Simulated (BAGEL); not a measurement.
**One shape, several levels: triplet CH5SeSi−**

Aim: a comparison of 3 runs (ROHF/6-31G*, ROHF/cc-pVDZ, UHF/cc-pVDZ) of triplet CH5SeSi−. 

The calculation is run with BAGEL 1.2.2.

### Step 1. The structure to begin with

The species is CH5SeSi− (8 atoms), meant as a triplet with charge -1. As SMILES of the parent species, `C[Se][SiH2-]`. The shape comes from GFN2-xTB, which is rough for such elements, and wasn't checked as a minimum. This is one conformer, not always the lowest. That shape belongs to the parent species and isn't relaxed for this state.

Bond lengths: C1–Se2 1.950 Å, Se2–Si3 2.390 Å, C1–H4 1.091 Å, C1–H5 1.091 Å, C1–H6 1.091 Å, Si3–H7 1.485 Å, Si3–H8 1.489 Å. Angles: C1–Se2–Si3 91.1°, Se2–C1–H4 108.6°, Se2–C1–H5 108.4°, Se2–C1–H6 109.2°, Se2–Si3–H7 95.1°, Se2–Si3–H8 97.2°, H4–C1–H5 109.6°, H4–C1–H6 109.6°, H5–C1–H6 111.4°, H7–Si3–H8 97.4°.

### Step 2. A single-point energy at ROHF/6-31G(d) (density fitting with qzvpp-jkfit, spherical functions) (run 1)

File job.json:

```json
{ "bagel": [

{
  "title": "molecule",
  "basis": "6-31gs.json",
  "df_basis": "qzvpp-jkfit",
  "angstrom": "true",
  "geometry": [
    { "atom": "C", "xyz": [      -0.793650,       1.131880,      -0.368200 ] },
    { "atom": "Se", "xyz": [       0.154860,       0.446080,       1.191720 ] },
    { "atom": "Si", "xyz": [       1.092750,      -1.332470,      -0.100800 ] },
    { "atom": "H", "xyz": [      -1.690990,       0.530580,      -0.521330 ] },
    { "atom": "H", "xyz": [      -0.140000,       1.040530,      -1.236500 ] },
    { "atom": "H", "xyz": [      -1.075220,       2.170180,      -0.189630 ] },
    { "atom": "H", "xyz": [       2.239170,      -1.568350,       0.812420 ] },
    { "atom": "H", "xyz": [       0.213080,      -2.418430,       0.412320 ] }
  ]
},

{ "title": "rohf", "charge": -1, "nopen": 2 },

{ "title": "print", "file": "orbitals.molden", "orbitals": "true" }

]}
```

The basis set 6-31G* is read from a file made from the Basis Set Exchange's data (not shown).

The run is started by

```
$ BAGEL_NUM_THREADS=1 BAGEL job.json > job.out
```

Output:

```text
* using 1 threads per process

  ===============================================================
  ===============================================================

  *** Geometry ***

  { "atom" : "C", "xyz" : [     -1.499781,      2.138943,     -0.695797 ] },
  { "atom" : "Se", "xyz" : [      0.292643,      0.842969,      2.252024 ] },
  { "atom" : "Si", "xyz" : [      2.064998,     -2.518003,     -0.190484 ] },
[... 4 lines of this table left out ...]
  { "atom" : "H", "xyz" : [      0.402663,     -4.570170,      0.779172 ] },

  Number of auxiliary basis functions:      559

  Since a DF basis is specified, we compute 2- and 3-index integrals:
    o Being stored without compression. Storage requirement is 0.024 GB

  Number of basis functions:       74
  Number of electrons      :       59

    * METHOD: MOLECULE                             0.30

  *** Open-shell HF ***

  === Nuclear Repulsion ===
   237.3211227720

      * DIIS with orbital gradients will be used.

  === ROHF iteration (6-31gs.json) ===
      0      -2728.84115591          0.03300415           0.16
      1      -2728.96178567          0.02622868           0.16
      2      -2729.03247097          0.01751101           0.17
[... 22 lines of this table left out ...]
     25      -2729.11570647          0.00000001           0.15
    * SCF iteration converged.

    * S^2 (ROHF) is 2.0000

    * Permanent dipole moment:
           (    1.006911,    -1.555044,     0.145945) a.u.

    * METHOD: ROHF                                 4.38

    * METHOD: PRINT                                0.01

  ===============================================================
```

Run time: 5.1 s. Hardware: 1 thread of Arm Neoverse V2, shared host; peak memory 0.12 GiB.

### Step 3. A single-point energy at ROHF/cc-pVDZ (density fitting with qzvpp-jkfit) (run 2)

File input.json:

```json
{ "bagel": [

{
  "title": "molecule",
  "basis": "cc-pvdz.json",
  "df_basis": "qzvpp-jkfit",
  "angstrom": true,
  "geometry": [
    { "atom": "C", "xyz": [      -0.793650,       1.131880,      -0.368200 ] },
    { "atom": "Se", "xyz": [       0.154860,       0.446080,       1.191720 ] },
    { "atom": "Si", "xyz": [       1.092750,      -1.332470,      -0.100800 ] },
    { "atom": "H", "xyz": [      -1.690990,       0.530580,      -0.521330 ] },
    { "atom": "H", "xyz": [      -0.140000,       1.040530,      -1.236500 ] },
    { "atom": "H", "xyz": [      -1.075220,       2.170180,      -0.189630 ] },
    { "atom": "H", "xyz": [       2.239170,      -1.568350,       0.812420 ] },
    { "atom": "H", "xyz": [       0.213080,      -2.418430,       0.412320 ] }
  ]
},

{ "title": "rohf", "charge": -1, "nopen": 2 },

{ "title": "print", "file": "orbitals.molden", "orbitals": true }

]}
```

The basis set cc-pVDZ is read from a file made from the Basis Set Exchange's data (not shown).

The run is started by

```
$ BAGEL_NUM_THREADS=1 BAGEL input.json > input.out
```

Output:

```text
* using 1 threads per process

  ===============================================================
  ===============================================================

  *** Geometry ***

  { "atom" : "C", "xyz" : [     -1.499781,      2.138943,     -0.695797 ] },
  { "atom" : "Se", "xyz" : [      0.292643,      0.842969,      2.252024 ] },
  { "atom" : "Si", "xyz" : [      2.064998,     -2.518003,     -0.190484 ] },
[... 4 lines of this table left out ...]
  { "atom" : "H", "xyz" : [      0.402663,     -4.570170,      0.779172 ] },

  Number of auxiliary basis functions:      559

  Since a DF basis is specified, we compute 2- and 3-index integrals:
    o Being stored without compression. Storage requirement is 0.032 GB

  Number of basis functions:       84
  Number of electrons      :       59

    * METHOD: MOLECULE                             0.30

  *** Open-shell HF ***

  === Nuclear Repulsion ===
   237.3211227720

      * DIIS with orbital gradients will be used.

  === ROHF iteration (cc-pvdz.json) ===
      0      -2729.20527526          0.02452430           0.18
      1      -2729.32054455          0.01346437           0.18
      2      -2729.35428381          0.00760450           0.20
[... 25 lines of this table left out ...]
     28      -2729.40396628          0.00000001           0.18
    * SCF iteration converged.

    * S^2 (ROHF) is 2.0000

    * Permanent dipole moment:
           (    0.891765,    -1.443885,     0.010735) a.u.

    * METHOD: ROHF                                 5.52

    * METHOD: PRINT                                0.01

  ===============================================================
```

Run time: 6.3 s. Hardware: 1 thread of Arm Neoverse V2, shared host; peak memory 0.14 GiB.

### Step 4. The energy at UHF/cc-pVDZ (density fitting with qzvpp-jkfit) (run 3)

File input.json:

```json
{ "bagel": [

{
  "title": "molecule",
  "basis": "cc-pvdz.json",
  "df_basis": "qzvpp-jkfit",
  "angstrom": true,
  "geometry": [
    { "atom": "C", "xyz": [   -0.793650,    1.131880,   -0.368200 ] },
    { "atom": "Se", "xyz": [    0.154860,    0.446080,    1.191720 ] },
    { "atom": "Si", "xyz": [    1.092750,   -1.332470,   -0.100800 ] },
    { "atom": "H", "xyz": [   -1.690990,    0.530580,   -0.521330 ] },
    { "atom": "H", "xyz": [   -0.140000,    1.040530,   -1.236500 ] },
    { "atom": "H", "xyz": [   -1.075220,    2.170180,   -0.189630 ] },
    { "atom": "H", "xyz": [    2.239170,   -1.568350,    0.812420 ] },
    { "atom": "H", "xyz": [    0.213080,   -2.418430,    0.412320 ] }
  ]
},
{
  "title": "uhf",
  "charge": -1,
  "nopen": 2
},
{
  "title": "print",
  "file": "orbitals.molden",
  "orbitals": true
}

]}
```

The basis set cc-pVDZ is read from a file made from the Basis Set Exchange's data (not shown).

The run is started by

```
$ BAGEL_NUM_THREADS=1 BAGEL input.json > input.out
```

Output:

```text
* using 1 threads per process

  ===============================================================
  ===============================================================

  *** Geometry ***

  { "atom" : "C", "xyz" : [     -1.499781,      2.138943,     -0.695797 ] },
  { "atom" : "Se", "xyz" : [      0.292643,      0.842969,      2.252024 ] },
  { "atom" : "Si", "xyz" : [      2.064998,     -2.518003,     -0.190484 ] },
[... 4 lines of this table left out ...]
  { "atom" : "H", "xyz" : [      0.402663,     -4.570170,      0.779172 ] },

  Number of auxiliary basis functions:      559

  Since a DF basis is specified, we compute 2- and 3-index integrals:
    o Being stored without compression. Storage requirement is 0.032 GB

  Number of basis functions:       84
  Number of electrons      :       59

    * METHOD: MOLECULE                             0.30

  *** Open-shell HF ***

  === Nuclear Repulsion ===
   237.3211227720

      * DIIS with orbital gradients will be used.

  === UHF iteration (cc-pvdz.json) ===
      0      -2729.20527526          0.02452430           0.19
      1      -2729.32823485          0.01316976           0.18
      2      -2729.36225465          0.00709658           0.21
[... 20 lines of this table left out ...]
     23      -2729.40783344          0.00000001           0.19
    * SCF iteration converged.

    * S^2 (UHF) is 2.0179

    * Permanent dipole moment:
           (    0.894679,    -1.447251,     0.007196) a.u.

    * METHOD: UHF                                  4.74

    * METHOD: PRINT                                0.01

  ===============================================================
```

It took 5.4 s on 1 thread of Arm Neoverse V2, shared host; peak memory 0.14 GiB.

### Step 5. All runs side by side

| run | level | energy (Eh) | ⟨S²⟩ | wall time |
| --- | --- | --- | --- | --- |
| 1 | ROHF/6-31G* (density fitting with qzvpp-jkfit, spherical functions) | -2729.115706 | 2.000 | 5.1 s |
| 2 | ROHF/cc-pVDZ (density fitting with qzvpp-jkfit) | -2729.403966 | 2.000 | 6.3 s |
| 3 | UHF/cc-pVDZ (density fitting with qzvpp-jkfit) | -2729.407833 | 2.018 | 5.4 s |

### Step 6. Summary of results

```
           quantity           value
run 3: total energy  -2729.40783 Eh
        run 3: ⟨S²⟩           2.018
```

Over the runs the total energy spans 7.949 eV. All runs together took 17 s, the longest 6.3 s.
